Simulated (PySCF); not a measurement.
**NBrO (SMILES O=NBr): levels of theory compared**

Aim: a comparison of 5 runs (B3LYP/STO-6G, M06-2X/STO-6G, PBE0/STO-6G, UPBE0/STO-6G, CCSD(T)/STO-6G) of NBrO. The job is set up through a Python script.

The calculation is run with PySCF 2.14.0.

**1. The molecule**

NBrO has 3 atoms, charge 0, and is taken as a singlet. As SMILES, `O=NBr`. The N2–Br3 distance was set to 2.975 Å, away from the relaxed value. At this shape the atoms don't form one bonded unit as the SMILES string has it.

Bond lengths: O1–N2 1.157 Å. A long bond or contact: N2–Br3 2.975 Å.

**2. A single-point energy at B3LYP/STO-6G (run 1)**

job.py reads:

```python
from pyscf import gto, dft

mol = gto.M(
    atom='''
O    1.336326  -1.539879   0.569747
N    0.320846  -1.483419   0.017417
Br  -0.865960   1.220600  -0.345330
''',
    max_memory=1860,
    basis='sto-6g',
    verbose=3,
    spin=0,
)

mf = dft.RKS(mol, xc='b3lyp')
mf.grids.level = 5
mf.conv_tol = 1e-10
mf.kernel()
if not mf.converged:
    mf = mf.newton().run(mf.mo_coeff, mf.mo_occ)

e_tot = mf.e_tot
print('E = %.10f Eh' % e_tot)
```

Launch:

```sh
$ OMP_NUM_THREADS=1 python job.py
```

Log:

```text
converged SCF energy = -2690.32237330205
E = -2690.3223733020 Eh
```

Wall time 8.1 s (1 thread of Arm Neoverse V1, shared host); peak memory 0.23 GiB.

**3. The energy at M06-2X/STO-6G (run 2)**

job.py reads:

```python
from pyscf import gto, dft

system = gto.M(
    atom='O 1.336326 -1.539879 0.569747; N 0.320846 -1.483419 0.017417; Br -0.865960 1.220600 -0.345330',
    max_memory=1860,
    charge=0,
    verbose=3,
    spin=0,
    basis='sto-6g',
)

mf = dft.RKS(system, xc='m06-2x')
mf.grids.level = 5
mf.conv_tol = 1e-10
mf.kernel()
if not mf.converged:
    mf = mf.newton().run(mf.mo_coeff, mf.mo_occ)

etot = mf.e_tot
print('E(%s) = %.9f' % ('M06-2X', etot))
```

Launch:

```sh
$ OMP_NUM_THREADS=1 python job.py
```

Log:

```text
SCF not converged.
SCF energy = -2690.22601228495
converged SCF energy = -2690.26156961063
E(M06-2X) = -2690.261569611
```

Wall time 62 s (1 thread of Arm Neoverse V1, shared host); peak memory 0.29 GiB.

Runs 3 to 4 aren't shown in full; the table further down has their settings and results.

**4. A single-point energy at CCSD(T)/STO-6G (run 5)**

geometry.xyz reads:

```xyz
3

O      1.336326    -1.539879     0.569747
N      0.320846    -1.483419     0.017417
Br    -0.865960     1.220600    -0.345330
```

input.py reads:

```python
from pyscf import gto, cc

mol = gto.Mole()
mol.atom = 'geometry.xyz'
mol.spin = 0
mol.basis = 'sto-6g'
mol.charge = 0
mol.verbose = 3
mol.max_memory = 1860
mol.build()

mf = mol.RHF()
mf.conv_tol = 1e-10
mf.kernel()
if not mf.converged:
    mf = mf.newton().run(mf.mo_coeff, mf.mo_occ)

mycc = cc.CCSD(mf, frozen=11)
mycc.kernel()
e_t = mycc.ccsd_t()
e_tot = mycc.e_tot + e_t
print('Final energy', e_tot)
```

Launch:

```sh
$ OMP_NUM_THREADS=1 python input.py
```

Log:

```text
converged SCF energy = -2688.23475125998
E(CCSD) = -2688.486399715656  E_corr = -0.2516484556765725
CCSD(T) correction = -0.0265509398580741
Final energy -2688.512950655514
```

Wall time 1.7 s (1 thread of Arm Neoverse V1, shared host); peak memory 0.12 GiB.

**5. All runs side by side**

```csv
run,level,follow instability,integration grid,frozen core orbitals,energy (Eh),dipole moment (D) of the reference,HOMO energy (eV),LUMO energy (eV),wall time
1,B3LYP/STO-6G,–,5,–,-2690.322373,3.35,-3.78,-2.35,8.1 s
2,M06-2X/STO-6G,–,5,–,-2690.261570,3.76,-5.21,-1.44,62 s
3,PBE0/STO-6G,–,5,–,-2689.986046,3.57,-4.04,-2.18,14 s
4,UPBE0/STO-6G,yes,5,–,-2690.013355,1.90,-4.57,-1.79,80 s
5,CCSD(T)/STO-6G,–,–,11,-2688.512951,4.22,-5.87,0.46,1.7 s
```

**6. Results**

```
                                           quantity           value
                                run 5: total energy  -2688.51295 Eh
        run 5: dipole moment (Hartree–Fock density)          4.22 D
         run 5: HOMO energy (Hartree–Fock orbitals)        -5.87 eV
         run 5: LUMO energy (Hartree–Fock orbitals)         0.46 eV
       run 5: HOMO–LUMO gap (Hartree–Fock orbitals)         6.32 eV
run 5: correlation energy (11 core orbitals frozen)      -278.2 mEh
                              run 5: (T) correction      -26.55 mEh
                               run 5: T1 diagnostic           0.025
```

In words: Among the runs that give it from their own density at one geometry, the dipole moment runs from 1.90 D (UPBE0/STO-6G) to 3.76 D (M06-2X/STO-6G). Among the like runs compared (one geometry, species and surroundings), the HOMO–LUMO gap runs from 1.43 eV (B3LYP/STO-6G) to 3.78 eV (M06-2X/STO-6G). Totals of different functionals can't be ranked against each other. In run 5 the T1 diagnostic is large, so a single reference may not serve. In runs 1, 2, 3, 4, 5 the basis is minimal, so dipoles, gaps and forces are rough. Spin contamination of the reference: run 4 ⟨S²⟩ = 0.81. Values this far off mean a mixture of spin states, so those rows aren't the state named. All runs together took 2.8 min, the longest 80 s.
